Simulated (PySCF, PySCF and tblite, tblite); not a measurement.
# C₅H₆N₂: conformers and averaged spectra, part 2 of 2

PySCF and tblite. Atoms count from 0. The steps go on from the part before.

## Step 10: Shieldings, conformer 3: PBE0/pcSseg-1 in cyclohexane

The job: settings as JSON, then the geometry in Å.

```
{"job": {"xc": "PBE0", "basis": "pcSseg-1", "solvent": "cyclohexane", "kind": "nmr", "pop": false}, "charge": 0, "multiplicity": 1}
N      3.456582     0.744589    -0.280426
C      2.428598     0.245153    -0.459330
C      1.121402    -0.363598    -0.670388
C      0.002617     0.378304     0.061486
C     -1.351592    -0.284911    -0.191292
C     -2.446396     0.396077     0.487747
N     -3.302476     0.950225     1.033774
H      0.925293    -0.388201    -1.755352
H      1.172870    -1.413984    -0.338432
H     -0.028246     1.426938    -0.270679
H      0.212768     0.398077     1.141491
H     -1.577476    -0.305893    -1.270492
H     -1.338691    -1.334887     0.145629
```

The log of the run:

```text
coarse grid: 11280 points
cycle   1  E = -303.1144661732  dE =  7.894e-01  |g| = 5.298e-01  |ddm| = 3.341e+00
cycle   2  E = -302.8821816169  dE =  2.323e-01  |g| = 1.167e+00  |ddm| = 1.395e+00
cycle   3  E = -303.1834567868  dE = -3.013e-01  |g| = 7.517e-02  |ddm| = 8.920e-01
cycle   4  E = -303.1846624450  dE = -1.206e-03  |g| = 3.406e-02  |ddm| = 8.707e-02
cycle   5  E = -303.1849356022  dE = -2.732e-04  |g| = 8.211e-03  |ddm| = 3.094e-02
cycle   6  E = -303.1849518433  dE = -1.624e-05  |g| = 1.051e-03  |ddm| = 7.106e-03
cycle   7  E = -303.1849520890  dE = -2.457e-07  |g| = 2.060e-04  |ddm| = 1.106e-03
final grid: 110256 points
cycle   8  E = -303.2259864770  dE = -2.717e-05  |g| = 6.092e-03  |ddm| = 2.418e-02
cycle   9  E = -303.2259863975  dE =  7.949e-08  |g| = 6.220e-03  |ddm| = 1.012e-02
cycle  10  E = -303.2259959775  dE = -9.580e-06  |g| = 7.695e-04  |ddm| = 4.787e-03
cycle  11  E = -303.2259960975  dE = -1.200e-07  |g| = 3.107e-04  |ddm| = 8.007e-04
cycle  12  E = -303.2259961156  dE = -1.818e-08  |g| = 1.050e-04  |ddm| = 2.496e-04
cycle  13  E = -303.2259961180  dE = -2.393e-09  |g| = 1.284e-05  |ddm| = 7.036e-05
cycle  14  E = -303.2259961181  dE = -3.354e-11  |g| = 5.296e-06  |ddm| = 1.161e-05
converged SCF energy = -303.2259961181

GIAO shielding tensors (ppm)
atom      isotropic    diamagn.    paramagn.     s11        s22        s33       span
  0 N      -31.784     339.846    -371.630   -200.684   -197.373    302.705    503.388
  1 C       59.148     258.297    -199.149    -60.436    -55.310    293.191    353.627
  2 C      166.730     248.022     -81.292    150.405    165.091    184.694     34.289
  3 C      158.726     248.654     -89.928    142.714    158.604    174.861     32.148
  4 C      166.760     247.923     -81.163    150.408    165.149    184.722     34.315
  5 C       59.163     258.207    -199.044    -60.392    -55.310    293.191    353.583
  6 N      -31.724     339.795    -371.520   -200.708   -197.226    302.762    503.470
  7 H       29.227      27.716       1.511     24.158     29.082     34.441     10.283
  8 H       29.223      28.200       1.023     24.159     29.054     34.456     10.297
  9 H       29.382      31.293      -1.911     24.646     29.643     33.858      9.212
 10 H       29.378      31.646      -2.268     24.651     29.619     33.865      9.213
 11 H       29.227      27.652       1.575     24.155     29.083     34.444     10.289
 12 H       29.222      28.140       1.082     24.149     29.068     34.448     10.299
```

Wall time 15 s (1 thread of Arm Neoverse V1, shared host); peak memory 0.77 GiB.

In short: HOMO -9.59 eV, LUMO 0.03 eV; dipole 4.46 D.

## Step 11: Shieldings, conformer 4: PBE0/pcSseg-1 in cyclohexane

The job: settings as JSON, then the geometry in Å.

```
{"job": {"xc": "PBE0", "basis": "pcSseg-1", "solvent": "cyclohexane", "kind": "nmr", "pop": false}, "charge": 0, "multiplicity": 1}
N      2.340025     1.336412     0.143988
C      1.681248     0.458046    -0.220039
C      0.884886    -0.673333    -0.684441
C     -0.353100    -0.990493     0.156957
C     -1.499399     0.015572     0.033714
C     -1.262354     1.308040     0.668470
N     -1.102733     2.329590     1.187012
H      0.598962    -0.486704    -1.733002
H      1.549260    -1.552373    -0.698849
H     -0.069598    -1.109443     1.213661
H     -0.735766    -1.966016    -0.179048
H     -1.744848     0.190707    -1.026997
H     -2.406479    -0.408933     0.493449
```

The log of the run:

```text
coarse grid: 11280 points
cycle   1  E = -303.1082008043  dE =  7.886e-01  |g| = 5.429e-01  |ddm| = 3.294e+00
cycle   2  E = -302.8494987675  dE =  2.587e-01  |g| = 1.226e+00  |ddm| = 1.364e+00
cycle   3  E = -303.1807288665  dE = -3.312e-01  |g| = 8.241e-02  |ddm| = 8.740e-01
cycle   4  E = -303.1821952466  dE = -1.466e-03  |g| = 3.614e-02  |ddm| = 9.560e-02
cycle   5  E = -303.1825020264  dE = -3.068e-04  |g| = 7.693e-03  |ddm| = 3.115e-02
cycle   6  E = -303.1825158158  dE = -1.379e-05  |g| = 1.504e-03  |ddm| = 6.798e-03
cycle   7  E = -303.1825163310  dE = -5.152e-07  |g| = 3.152e-04  |ddm| = 1.622e-03
final grid: 110256 points
cycle   8  E = -303.2229727219  dE = -2.649e-05  |g| = 6.177e-03  |ddm| = 2.349e-02
cycle   9  E = -303.2229718477  dE =  8.742e-07  |g| = 6.527e-03  |ddm| = 1.016e-02
cycle  10  E = -303.2229823788  dE = -1.053e-05  |g| = 9.751e-04  |ddm| = 5.043e-03
cycle  11  E = -303.2229825551  dE = -1.763e-07  |g| = 4.039e-04  |ddm| = 8.954e-04
cycle  12  E = -303.2229825885  dE = -3.340e-08  |g| = 7.931e-05  |ddm| = 2.681e-04
cycle  13  E = -303.2229825899  dE = -1.388e-09  |g| = 2.101e-05  |ddm| = 6.593e-05
cycle  14  E = -303.2229825899  dE = -6.321e-11  |g| = 1.280e-05  |ddm| = 2.043e-05
converged SCF energy = -303.2229825899

GIAO shielding tensors (ppm)
atom      isotropic    diamagn.    paramagn.     s11        s22        s33       span
  0 N      -38.470     340.888    -379.358   -214.439   -199.583    298.613    513.052
  1 C       59.752     261.323    -201.571    -58.846    -53.549    291.649    350.495
  2 C      166.310     249.030     -82.720    156.335    164.404    178.191     21.856
  3 C      161.000     246.761     -85.761    155.414    161.808    165.776     10.362
  4 C      166.304     248.791     -82.486    156.362    164.404    178.147     21.786
  5 C       59.747     260.992    -201.245    -58.872    -53.533    291.645    350.516
  6 N      -38.456     340.631    -379.088   -214.348   -199.596    298.575    512.923
  7 H       29.169      28.821       0.348     25.123     27.656     34.729      9.606
  8 H       28.713      27.280       1.432     23.412     27.346     35.380     11.968
  9 H       29.407      30.277      -0.869     25.351     28.214     34.657      9.305
 10 H       29.794      29.605       0.189     24.164     28.484     36.734     12.570
 11 H       29.172      28.555       0.617     25.131     27.647     34.738      9.607
 12 H       28.714      26.758       1.956     23.419     27.339     35.382     11.963
```

Run time: 15 s. Hardware: 1 thread of Arm Neoverse V1, shared host; peak memory 0.84 GiB.

In short: HOMO -9.16 eV, LUMO 0.00 eV; dipole 8.31 D.

## Step 12: Averages: properties at PBE0/pcSseg-1 in cyclohexane

The job: settings as JSON, then the geometry in Å.

```
{"job": {"study": "conf", "smiles": "N#CCCCC#N", "search": {"seed": 6709, "n_embed": 90, "ff_keep": 18, "window": 3.0, "nmax": 5, "temps": [180, 230, 298.15, 330, 400], "t_ref": 298.15, "order": 0.0005, "geom": true}, "level": {"nmr": {"xc": "PBE0", "basis": "pcSseg-1", "solvent": "cyclohexane"}}, "kind": "conf"}, "charge": 0, "multiplicity": 1}
N      2.510412     0.818279     1.423252
C      1.922701     0.553611     0.462185
C      1.142728     0.181433    -0.712999
C      0.073589    -0.865955    -0.391494
C     -0.979524    -0.370038     0.602553
C     -1.736698     0.763309     0.082689
N     -2.303484     1.663836    -0.372192
H      0.678185     1.092390    -1.126190
H      1.831345    -0.199789    -1.482738
H      0.548098    -1.766389     0.026022
H     -0.413968    -1.163161    -1.331830
H     -1.684252    -1.179312     0.848368
H     -0.503027    -0.065406     1.549400
```

The log of the run:

```text
conformer  sym    E(xTB)   E(DFT)   G(298.15 K)  weight  dipole/D
    1     C2      0.000    0.000    0.000   0.5556    4.970
    2     C1      0.587    0.737    0.189   0.4041    4.749
    3     C2v     1.197    1.508    1.645   0.0346    4.464
    4     Cs      2.502    2.902    2.710   0.0057    8.311

mean shielding (ppm) by class
class atoms           180 K      230 K   298.15 K      330 K      400 K
  0 N  0,6          -33.504    -33.454    -33.415    -33.407    -33.407
  1 C  1,5           58.796     58.816     58.838     58.847     58.866
  2 C  2,4          167.868    167.775     167.68    167.645    167.584
  3 C  3             159.38    159.382    159.384    159.387    159.394
  4 H  7,8,11        28.796     28.818     28.841     28.849     28.864
  5 H  9,10          29.515     29.509     29.503     29.501     29.498
```

It took 63 s on 1 thread of Arm Neoverse V1, shared host. This counts the runs that the step sums up.

The search (ETKDG and KDG, MMFF94s, GFN2-xTB) embedded 90 structures, kept 4 distinct ones after the force field and 4 after xTB; 4 were carried on (window 3.0 kcal/mol at the search's own energies). Energies: PBE0/pcSseg-1 in cyclohexane with D3(BJ).

The conformers at 298 K:

```
no.  group  mirror pair  ΔE xTB  ΔE DFT    ΔG  weight (%)  μ (D)  C1–C2–C3–C4 (°)  C2–C3–C4–C5 (°)      A, B, C (GHz)
  1     C2          yes    0.00    0.00  0.00        55.6   4.97               63               62   4.84, 1.55, 1.42
  2     C1          yes    0.59    0.74  0.19        40.4   4.75              -60             -179   7.38, 1.20, 1.08
  3    C2v           no    1.20    1.51  1.65         3.5   4.46              180             -180  12.38, 0.95, 0.90
  4     Cs           no    2.50    2.90  2.71         0.6   8.31               72              -72   3.46, 2.29, 1.46
```

Energies in kcal/mol. ΔG holds xTB vibrations and rotation, symmetry numbers and mirror pairs.

Weights (%) by temperature:

```
no.  180 K  230 K  298 K  330 K  400 K
  1   74.1   64.7   55.6   52.4   47.1
  2   24.9   33.2   40.4   42.7   46.0
  3    1.0    2.0    3.5    4.1    5.3
  4    0.0    0.2    0.6    0.9    1.6
```

How the weights hang on the way they are made:

```
                                  scheme    1   2   3   4  mean μ (D)
                         DFT free energy   56  40   3   1        4.88
            DFT energy, symmetry counted   62  36   2   0        4.89
                        DFT energy alone   73  21   6   1        4.91
            xTB energy, symmetry counted   55  41   4   1        4.89
                         xTB free energy   48  45   5   1        4.88
                   lowest conformer only  100   0   0   0        4.97
                           equal weights   25  25  25  25        5.62
conformers found from three starts alone   58  42   0   0        4.88
```

Shifts against references run at the same level (¹³C TMS 184.8, ¹H TMS 31.26, ¹⁵N NH3 266.9 ppm of shielding), by class of atoms, at 298 K:

```
           atoms                            environment  no. 1  no. 2  no. 3  average
          C1, C5                         nitrile carbon  126.1  125.9  125.7    126.0
              C3                                sp3 CH2   25.5   25.4   26.1     25.4
          C2, C4                 sp3 CH2 α to a nitrile   16.7   17.6   18.1     17.1
H7, H8, H11, H12  hydrogen on an sp3 CH2 α to a nitrile   2.52   2.31   2.03     2.42
         H9, H10                 hydrogen on an sp3 CH2   1.73   1.78   1.88     1.75
          N0, N6                       nitrile nitrogen  300.5  300.1  298.6    300.3
```

Effective distances for nuclear Overhauser effects, ⟨r⁻⁶⟩^(−1/6) over all pairs of two classes (Å): H7···H9 2.60.

## Step 13: Summary of results

The summary covers parts 1 to 2.

```
                                          quantity                                                value
                                        conformers  4; the first in weight is no. 1 (C2), 56 % at 298 K
                           root-mean-square dipole                                               4.89 D
averaged ¹³C shifts (PBE0/pcSseg-1 in cyclohexane)                                126.0, 25.4, 17.1 ppm
 averaged ¹H shifts (PBE0/pcSseg-1 in cyclohexane)                                       2.42, 1.75 ppm
```

At 298 K conformer 1 holds 56 % of the ensemble (74 % at 180 K, 47 % at 400 K). Among conformers over 5 %, H7, H8, H11, H12 differ by 0.21 ppm, while the average moves by 0.07 ppm from 180 to 400 K.
